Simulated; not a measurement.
# ScRu2: the cost of one run

Method: DFT PBE, scalar-relativistic, plane waves, PAW.

**1. Starting point**

Symmetry: P6/mmm, No. 191, hexagonal system. The conventional cell has a = 3.395 Å, b = 3.395 Å, c = 3.666 Å, α = 90.00°, β = 90.00°, γ = 120.00°. Sc (site symmetry 6/mmm) has 12 Ru at 2.68 Å in its first shell of neighbours. Ru (site symmetry -6m2) has 3 Ru at 1.96 Å in its first shell of neighbours.

Structure file:

```cif
data_structure
_symmetry_space_group_name_H-M 'P6/mmm'
_symmetry_Int_Tables_number 191
_cell_length_a 3.3946
_cell_length_b 3.3946
_cell_length_c 3.6662
_cell_angle_alpha 90.000
_cell_angle_beta 90.000
_cell_angle_gamma 120.000
_cell_volume 36.59
loop_
_atom_site_label
_atom_site_type_symbol
_atom_site_symmetry_multiplicity
_atom_site_Wyckoff_symbol
_atom_site_fract_x
_atom_site_fract_y
_atom_site_fract_z
_atom_site_occupancy
Sc1 Sc 1 a 0.00000 0.00000 0.00000 1
Ru1 Ru 2 d 0.33333 0.66667 0.50000 1
```

Recipe of the guess: species swapped into a database cell of AgB2 (P6/mmm, No. 191), with Sc on the Ag sites and Ru on the B sites. Its size is a rough estimate.

**2. A first look at the guess**

input.yaml reads:

```yaml
crystal:
  lattice:
    - [3.39459954, 0.0, 0.0]
    - [-1.69729977, 2.93980943, 0.0]
    - [0.0, 0.0, 3.66616757]
  atoms:
    - { symbol: Sc, position: [0.0, 0.0, 0.0] }
    - { symbol: Ru, position: [0.33333333, 0.66666667, 0.5] }
    - { symbol: Ru, position: [0.66666667, 0.33333333, 0.5] }
basis:
  ecutwfc: 420
kpoints:
  mp_grid: { grid: [6, 6, 6] }
hamiltonian:
  xc: pbe
scf:
  occupations: { method: gaussian, width: 0.1 }
  lower_state_search: "off"
output:
  forces: true
  stress: true
  eigenvalues: true
```

Run with:

```
dft run input.yaml --threads 1 --pin off --max-ram 2560MiB --backend cpu --events-out ev --progress --plain --runs-dir out
```

Q: Estimate wall time and peak memory on 1 thread of Arm Neoverse V1, shared host.

About 1.6 s, with a peak of 0.31 GiB.
